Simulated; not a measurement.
# EuN (zincblende): the equilibrium volume

Aim: the volume at which the pressure of EuN (zincblende) vanishes. This structure was made by substitution into a known type, so it needn't be the compound's stable form.

Program: an electronic-structure code. Level of theory: DFT PBE+U (U_eff = 6 eV on Eu 4f), scalar-relativistic, plane waves, PAW. These are calculated values, not measurements.

2 further runs of the same task are left out: 1 that didn't finish, 1 set aside as unsound or not needed.

### 1 The system as given

It takes space group F-43m (No. 216, cubic). The conventional cell has a = 5.442 Å, b = 5.442 Å, c = 5.442 Å, α = 90.00°, β = 90.00°, γ = 90.00°. Eu (site symmetry -43m) has 4 N at 2.36 Å in its first shell of neighbours. Around N (site symmetry -43m) lie 4 Eu at 2.36 Å.

Structure file:

```xyz
2
Lattice="0.0000 2.7211 2.7211 2.7211 0.0000 2.7211 2.7211 2.7211 0.0000" Properties=species:S:1:pos:R:3 pbc="T T T"
Eu    0.0000    0.0000    0.0000
N     1.3606    1.3606    1.3606
```

The moments start at Eu 6.00 μB.

### 2 A coarse mesh, to find the state of the open shells

Input file input.yaml:

```yaml
crystal:
  lattice:
    - [0.0, 2.7211441947, 2.7211441947]
    - [2.7211441947, 0.0, 2.7211441947]
    - [2.7211441947, 2.7211441947, 0.0]
  atoms:
    - { symbol: Eu, position: [0.0, 0.0, 0.0], spin: 6.0 }
    - { symbol: "N", position: [0.25, 0.25, 0.25] }
basis:
  ecutwfc: 420
  ecutrho_ratio: 4
kpoints:
  mp_grid: { grid: [4, 4, 4] }
hamiltonian:
  xc: pbe
  hubbard: { sites: [{ species: Eu, l: f, u_eff: 6.0 }] }
scf:
  occupations: { method: gaussian, width: 0.05 }
output:
  forces: true
  stress: true
  eigenvalues: true
  populations: true
  hubbard: { sites: [{ species: Eu, l: f }] }
magnetization:
  spin_polarized: true
```

Started as:

```bash
> dft run input.yaml --threads 2 --pin off --max-ram 2662MiB --backend cpu --events-out ev --progress --plain --runs-dir out
```

Output:

```text
Warning: RAYON_NUM_THREADS=2 ignored (pool sized by the plan → 2); use --threads N
Eu: projections on atomic orbitals take those of the free atom [Kr 4d10] 4f7 5s2 5p6 5d0 6s2, of charge +0.00 (hamiltonian.pseudopotentials.projection_atoms); the dataset's partial waves leave at most 1.0e-3 of an orbital's norm unspanned inside its sphere
N: projections on atomic orbitals take those of the free atom [He] 2s2 2p3, of charge +0.00 (hamiltonian.pseudopotentials.projection_atoms); the dataset's partial waves leave at most 9.3e-9 of an orbital's norm unspanned inside its sphere
Engine: dft, aarch64-unknown-linux-gnu
Pseudopotentials: kind: paw
Pseudopotential: Eu, paw, valence charge 17, recommended cutoff 420 eV (normal), Eu.paw
Pseudopotential: N, paw, valence charge 5, recommended cutoff 420 eV (normal), N.paw
Functional definition: PBE
  parameter kappa = 0.804
  parameter beta = 0.06672455060314922
  exchange = pbe_x(kappa = kappa, mu = beta*pi^2/3)
  correlation = pbe_c(beta = beta)
Crystal: 2 atoms, lattice volume = 40.298 Å³
Basis set: ecut = 420 eV, 749 PW (Γ), exchange–correlation on 54×54×54 points (8 copies of the dense FFT grid, shifted against one another)
Bands: 21, of which v1, the nominal top of the filled ones, is band 11 counted from 1 (10 counted from 0)
Symmetry: 24 space group operations
Space group: F-43m (ITA 216), of the structure as read, at distance tolerance 3.4e-5 Å
Magnetic group: BNS 216.74 (UNI 1576), of the structure as read, at distance tolerance 3.4e-5 Å
k-points: 8 of 64 (time reversal used)
Non-local potential: Eu, projectors of the file, l = 0: 3, l = 1: 2, l = 2: 2, l = 3: 3
Non-local potential: N, projectors of the file, l = 0: 2, l = 1: 2, l = 2: 1
PAW form: soft (Blöchl's): semilocal exchange-correlation on the pseudo side does not see the compensation charge
PAW one-centre angular grid: Eu, 590 points (default); XC on 64 Gauss nodes
PAW one-centre angular grid: N, 110 points (default); XC on 64 Gauss nodes
Initial density: superposition of atomic densities (chi_scale 0.1, normalization cell)
Initial wavefunctions: pseudopotential atomic-orbital guess
Functional: x = pbe(κ = 0.804, μ = 0.2195149727645171), c = pbe(β = 0.06672455060314922)
SCF iter   1: F=—  HF=-9154.424865 eV  |F-HF|=—  |Δ(HF+E_count)|=         —  Δρ=8.72e-2 (↑8.72e-2 ↓8.33e-2)  dr2=1.68e1  dr2_m=1.18e-1  M=6.000 μB ∫|m|=6.054 μB  β_m=0.30  ethr=3.10e-3  ⟨swp⟩=5.8  Hψ=1524  notcnv=0  defer=2
preconditioner: auto → none  [insulator: Δε(μ)=4.023 eV  Ē_g=15.439 eV  σ=0.050 eV  W_gap=1.00  n_scr=14 (ndim 8)  ℏωp=26.2 eV  f_vac=0.000  D(μ)=0.00/eV (n_scr^D=0)  ε∞_Penn≈3.9]
SCF iter   2: F=—  HF=-9150.959759 eV  |F-HF|=—  |Δ(HF+E_count)|=    3.47e0  Δρ=3.69e-2 (↑3.69e-2 ↓3.20e-2)  dr2=1.05e0  dr2_m=4.82e-2  M=6.000 μB ∫|m|=6.159 μB  β_m=0.28  ethr=3.10e-3  ⟨swp⟩=3.3  Hψ=894  notcnv=0
SCF iter   3: F=—  HF=-9150.796549 eV  |F-HF|=—  |Δ(HF+E_count)|=   1.63e-1  Δρ=1.86e-2 (↑1.86e-2 ↓1.62e-2)  dr2=2.65e-1  dr2_m=2.81e-2  M=6.000 μB ∫|m|=6.136 μB  β_m=0.61  ethr=3.10e-3  ⟨swp⟩=2.2  Hψ=534  notcnv=0
SCF iter   4: F=—  HF=-9150.924928 eV  |F-HF|=—  |Δ(HF+E_count)|=   1.28e-1  Δρ=8.31e-3 (↑8.31e-3 ↓4.83e-3)  dr2=1.12e-1  dr2_m=1.61e-3  M=6.000 μB ∫|m|=6.202 μB  β_m=0.52  ethr=1.20e-3  ⟨swp⟩=3.6  Hψ=767  notcnv=0
SCF iter   5: F=—  HF=-9150.907592 eV  |F-HF|=—  |Δ(HF+E_count)|=   1.73e-2  Δρ=4.17e-3 (↑4.17e-3 ↓1.72e-3)  dr2=2.34e-2  dr2_m=7.94e-4  M=6.000 μB ∫|m|=6.208 μB  β_m=0.76  ethr=5.10e-4  ⟨swp⟩=2.1  Hψ=555  notcnv=0
SCF iter   6: F=—  HF=-9150.906256 eV  |F-HF|=—  |Δ(HF+E_count)|=   1.34e-3  Δρ=1.34e-3 (↑1.34e-3 ↓5.98e-4)  dr2=6.98e-4  dr2_m=2.63e-4  M=6.000 μB ∫|m|=6.225 μB  β_m=0.70  ethr=1.06e-4  ⟨swp⟩=2.2  Hψ=513  notcnv=0
SCF iter   7: F=—  HF=-9150.908450 eV  |F-HF|=—  |Δ(HF+E_count)|=   2.19e-3  Δρ=6.61e-4 (↑6.61e-4 ↓5.17e-4)  dr2=1.41e-4  dr2_m=9.20e-5  M=6.000 μB ∫|m|=6.241 μB  β_m=0.85  ethr=3.17e-6  ⟨swp⟩=2.0  Hψ=619  notcnv=0
SCF iter   8: F=—  HF=-9149.577883 eV  |F-HF|=—  |Δ(HF+E_count)|=         —  Δρ=7.35e-2 (↑7.35e-2 ↓1.04e-2)  dr2=2.51e0  dr2_m=4.88e-1  M=6.305 μB ∫|m|=6.928 μB  β_m=0.85  ethr=6.41e-7  ⟨swp⟩=2.1  Hψ=660  notcnv=0
Mixer restart at iter 8: flushing history
SCF iter   9: F=—  HF=-9153.656352 eV  |F-HF|=—  |Δ(HF+E_count)|=    4.08e0  Δρ=8.59e-2 (↑8.59e-2 ↓7.12e-2)  dr2=1.05e1  dr2_m=2.91e-1  M=6.000 μB ∫|m|=6.821 μB  β_m=0.50  ethr=6.41e-7  ⟨swp⟩=7.1  Hψ=2217  notcnv=0  recentre
SCF iter  10: F=—  HF=-9150.052562 eV  |F-HF|=—  |Δ(HF+E_count)|=    3.60e0  Δρ=4.45e-2 (↑4.45e-2 ↓6.16e-3)  dr2=8.94e-1  dr2_m=1.84e-1  M=6.185 μB ∫|m|=7.141 μB  β_m=0.61  ethr=6.41e-7  ⟨swp⟩=6.1  Hψ=1911  notcnv=0
SCF iter  11: F=—  HF=-9150.417017 eV  |F-HF|=—  |Δ(HF+E_count)|=   3.64e-1  Δρ=1.79e-2 (↑1.79e-2 ↓1.15e-2)  dr2=7.68e-2  dr2_m=6.07e-2  M=6.000 μB ∫|m|=7.479 μB  β_m=0.60  ethr=6.41e-7  ⟨swp⟩=5.1  Hψ=1578  notcnv=0
SCF iter  12: F=—  HF=-9150.412958 eV  |F-HF|=—  |Δ(HF+E_count)|=   4.06e-3  Δρ=1.80e-2 (↑1.80e-2 ↓2.44e-3)  dr2=9.73e-2  dr2_m=3.25e-2  M=6.000 μB ∫|m|=7.662 μB  β_m=0.57  ethr=6.41e-7  ⟨swp⟩=5.7  Hψ=1576  notcnv=0
SCF iter  13: F=—  HF=-9150.477791 eV  |F-HF|=—  |Δ(HF+E_count)|=   6.48e-2  Δρ=8.52e-3 (↑8.52e-3 ↓4.32e-4)  dr2=2.55e-2  dr2_m=6.91e-3  M=6.000 μB ∫|m|=7.604 μB  β_m=0.75  ethr=6.41e-7  ⟨swp⟩=4.4  Hψ=1200  notcnv=0
SCF iter  14: F=—  HF=-9150.518879 eV  |F-HF|=—  |Δ(HF+E_count)|=   4.11e-2  Δρ=3.53e-3 (↑3.53e-3 ↓1.02e-3)  dr2=6.23e-3  dr2_m=1.19e-3  M=6.000 μB ∫|m|=7.543 μB  β_m=0.87  ethr=6.41e-7  ⟨swp⟩=4.1  Hψ=1110  notcnv=0
SCF iter  15: F=—  HF=-9150.539921 eV  |F-HF|=—  |Δ(HF+E_count)|=   2.10e-2  Δρ=1.94e-3 (↑1.94e-3 ↓5.09e-4)  dr2=2.02e-3  dr2_m=3.30e-4  M=6.000 μB ∫|m|=7.485 μB  β_m=0.94  ethr=6.41e-7  ⟨swp⟩=3.4  Hψ=1057  notcnv=0
SCF iter  16: F=—  HF=-9150.545011 eV  |F-HF|=—  |Δ(HF+E_count)|=   5.09e-3  Δρ=2.59e-3 (↑2.59e-3 ↓4.67e-5)  dr2=2.77e-3  dr2_m=6.32e-4  M=6.000 μB ∫|m|=7.451 μB  β_m=0.88  ethr=6.41e-7  ⟨swp⟩=3.1  Hψ=990  notcnv=0
SCF iter  17: F=—  HF=-9150.544440 eV  |F-HF|=—  |Δ(HF+E_count)|=   5.71e-4  Δρ=1.19e-3 (↑1.19e-3 ↓8.27e-5)  dr2=6.31e-4  dr2_m=1.30e-4  M=6.000 μB ∫|m|=7.462 μB  β_m=0.94  ethr=6.41e-7  ⟨swp⟩=2.8  Hψ=727  notcnv=0
SCF iter  18: F=—  HF=-9150.543134 eV  |F-HF|=—  |Δ(HF+E_count)|=   1.31e-3  Δρ=4.58e-4 (↑4.58e-4 ↓3.53e-5)  dr2=9.17e-5  dr2_m=1.88e-5  M=6.000 μB ∫|m|=7.472 μB  β_m=0.72  ethr=6.41e-7  ⟨swp⟩=2.3  Hψ=645  notcnv=0
Symmetry: 8 space group operations
k-points: 13 of 64 (time reversal used)
Initial density: handed on by an earlier stage of this run
SCF iter   1: F=—  HF=-9150.925263 eV  |F-HF|=—  |Δ(HF+E_count)|=         —  Δρ=2.27e-2 (↑2.27e-2 ↓7.80e-4)  dr2=3.28e-2  dr2_m=4.98e-2  M=6.000 μB ∫|m|=6.273 μB  ethr=4.55e-6  ⟨swp⟩=8.3  Hψ=3326  notcnv=0  defer=33
iteration 1: the SCF starts in the orbital order of the open f shells that the search before it chose, by its bands or by converging an SCF in each of two, with that order's moments; the next order that was found lies 374 meV higher
preconditioner: auto → none  [insulator: Δε(μ)=1.655 eV  Ē_g=14.641 eV  σ=0.050 eV  W_gap=1.00  n_scr=14 (ndim 8)  ℏωp=26.2 eV  f_vac=0.001  D(μ)=0.00/eV (n_scr^D=0)  ε∞_Penn≈4.2]
SCF iter   2: F=—  HF=-9150.935837 eV  |F-HF|=—  |Δ(HF+E_count)|=   1.06e-2  Δρ=4.67e-3 (↑4.67e-3 ↓3.50e-3)  dr2=3.10e-2  dr2_m=6.94e-4  M=6.000 μB ∫|m|=6.266 μB  β_m=0.30  ethr=4.55e-6  ⟨swp⟩=3.0  Hψ=1669  notcnv=0
SCF iter   3: F=—  HF=-9150.930361 eV  |F-HF|=—  |Δ(HF+E_count)|=   5.48e-3  Δρ=2.34e-3 (↑2.34e-3 ↓1.41e-3)  dr2=6.40e-3  dr2_m=1.92e-4  M=6.000 μB ∫|m|=6.290 μB  β_m=0.26  ethr=4.55e-6  ⟨swp⟩=2.8  Hψ=1325  notcnv=0  defer=23
SCF iter   4: F=—  HF=-9150.929247 eV  |F-HF|=—  |Δ(HF+E_count)|=   1.11e-3  Δρ=6.41e-4 (↑2.90e-4 ↓6.41e-4)  dr2=4.54e-5  dr2_m=5.02e-5  M=6.000 μB ∫|m|=6.283 μB  β_m=0.42  ethr=4.55e-6  ⟨swp⟩=2.2  Hψ=997  notcnv=0  defer=23
SCF iter   5: F=—  HF=-9150.929307 eV  |F-HF|=—  |Δ(HF+E_count)|=   5.93e-5  Δρ=3.26e-4 (↑3.26e-4 ↓2.34e-4)  dr2=3.18e-5  dr2_m=1.89e-5  M=6.000 μB ∫|m|=6.287 μB  β_m=0.66  ethr=2.06e-7  ⟨swp⟩=2.3  Hψ=785  notcnv=0  defer=23
SCF iter   6: F=—  HF=-9150.929333 eV  |F-HF|=—  |Δ(HF+E_count)|=   2.63e-5  Δρ=6.92e-5 (↑4.56e-5 ↓6.92e-5)  dr2=7.75e-7  dr2_m=7.81e-7  M=6.000 μB ∫|m|=6.291 μB  β_m=0.74  ethr=1.45e-7  ⟨swp⟩=2.0  Hψ=778  notcnv=0  defer=23
SCF iter   7: F=—  HF=-9150.929333 eV  |F-HF|=—  |Δ(HF+E_count)|=   4.77e-7  Δρ=4.66e-5 (↑4.66e-5 ↓2.42e-5)  dr2=4.98e-7  dr2_m=3.90e-7  M=6.000 μB ∫|m|=6.292 μB  β_m=0.86  ethr=4.55e-10  ⟨swp⟩=8.5  Hψ=2753  notcnv=0
SCF iter   8: F=-9150.929334 eV  HF=-9150.929334 eV  |F-HF|=8.86e-9  |Δ(HF+E_count)|=   2.72e-7  Δρ=8.49e-6 (↑8.49e-6 ↓6.83e-6)  dr2=6.06e-9  dr2_m=1.95e-8  M=6.000 μB ∫|m|=6.292 μB  ethr=4.55e-10  ⟨swp⟩=4.1  Hψ=2668  notcnv=0
SCF 1 converged in 8 iterations: F = -9150.929334 eV  dr2 = 6.06e-9
SCF converged after 26 iterations (18 of them in the search for the orbital order of the open f shells)
Magnetization: 6.0000 μB (14.0000 up, 8.0000 down)
Absolute magnetization: 6.2921 μB (∫|ρ↑−ρ↓|, with the PAW one-centre terms)
Spin contamination: 0.0346 ħ² per cell (⟨S²⟩ above its minimum at these occupations)
Per-site moments (μB) at R_I (Å): [(5.894597828014197, 0.9720892499879338), (-0.14160446551282585, 0.9720892499879338)]
Free energy (F): -9150.929334 eV
Harris-Foulkes:  -9150.929334 eV  (|F-HF|=8.86e-9)
Internal energy: -9150.929334 eV  (E = F + TS)
E sigma→0 (E₀):  -9150.929334 eV
Fermi energy:    10.218169 eV
--- Per-component energies (eV) ---
  E_band       = -38.825151
  E_kinetic    = 500.171341
  E_local      = -2105.511481  (includes V_loc(G=0)·N_el)
  E_nonlocal   = 469.434004
  E_hartree    = 806.250391
  E_xc         = -248.128620
  E_vxc        = -292.908374  (∫ρ·V_xc dr)
  E_hubbard    = 0.398829  (on-site DFT+U / exact-exchange correction)
  E_vhub       = -17.420495  (the Hubbard potential's part of the band-sum identity)
  E_paw        = -6488.621953  (= ΣΔE_a)
  E_vpaw       = -205.089592  (= ΣTr[D̂ρ^β])
  E_aug_tail   = 0.000092  (compensation charges beyond the density's cutoff)
  E_ewald      = -2084.921936
  E_smearing   = -0.000000  (= −TS)
  E_closure    = -0.000000  (closes the sum)
  Σ components = -9150.929334   (vs F -9150.929334, Δ=0.00e0)
--- Forces (eV/Å), atoms counted from 1 ---
  atom   1  Eu     0.00000000    -0.00000000     0.00000000
  atom   2  N     -0.00000000    -0.00000000     0.00000000
  max |Σ_I F_I| component: 8.33e-17 eV/Å
--- Stress (GPa, compression-positive) ---
       -3.535004       0.000000      -0.000000
       -0.000000      -3.535004       0.000000
        0.000000       0.000000      -2.998646
  P = ⅓ Tr σ = -3.3562 GPa (-33.562 kbar)
--- Band table (eV; the first three rows and the last of 26) ---
  k-point 0 ↑: bands = ["-31.7030", "-9.9075", "-9.9037", "-9.9037", "-2.0457", "4.3353", "4.3353", "4.4993", "4.6812", "4.8360", "4.8360", "8.2373", "8.2373", "8.2502", "10.5893", "11.6220", "14.6838", "14.7023", "17.9478", "17.9484", "17.9484"]
  k-point 1 ↑: bands = ["-31.6831", "-10.2593", "-9.9464", "-9.9436", "-1.6164", "4.3566", "4.3677", "4.5169", "4.7120", "4.7877", "4.8241", "7.9061", "8.5152", "8.5665", "10.5833", "13.4936", "14.3267", "14.3428", "16.9670", "18.3685", "18.3753"]
  k-point 2 ↑: bands = ["-31.6628", "-10.5791", "-9.9865", "-9.9830", "-1.2803", "4.4011", "4.4189", "4.4607", "4.6910", "4.7960", "4.8189", "8.4818", "8.6920", "8.7557", "10.5571", "13.7269", "15.0618", "15.0784", "16.1746", "17.1978", "17.2039"]
  k-point 12 ↓: bands = ["-28.9733", "-8.8758", "-8.1744", "-8.1744", "-0.8794", "7.3604", "9.7941", "9.7941", "12.5580", "14.0475", "14.2923", "15.1400", "15.1400", "15.2559", "15.2559", "15.2742", "15.7683", "17.2309", "17.8320", "17.8320", "21.8214"]
Occupation matrices written to <dir>
--- Löwdin populations: 2 sites ---
  site symbol       q [e]    m [muB]
     0     Eu     16.3725     6.1282
     1      N      5.5631    -0.1619
  spilling = 0.002925 (of n_electrons = 22.000000)
--- Occupation matrices: 1 shell (run DFT+U table (all-electron-ortho-atomic); ε = 3.29e-3) ---
  Eu0 f_4F: site group Td (-43m)
  Eu0 f_4F up     Tr n = 6.0267  λ = 0.059 0.992 0.995 0.995 0.995 0.995 0.995  [z(x2-y2) 1.00 (T1 1.00) T1(1.00) | 6× z3 0.17 (T2 0.50) T2(0.50)]
  Eu0 f_4F dn     Tr n = 0.0461  λ = 0.004 0.004 0.004 0.008 0.008 0.008 0.009  [7× z3 0.14 (T1 0.43) T1(0.43)]
  Tr n, λ and their labels are of the run-group-symmetrised matrices; stabiliser: 8 of 48 elements of G0×{1,Θ} (closed), max defect 2.6e-15 at τ = 7.0e-4
```

Wall time 8 s (2 threads of Arm Neoverse V1, shared host); peak memory 0.35 GiB.

This gives: volume 20.149 Å³/atom, pressure -3.36 GPa, gap on the mesh 0.54 eV, spin moments in the atoms' spheres Eu 5.89; N -0.14 μB.

[end of part 1 of 3]
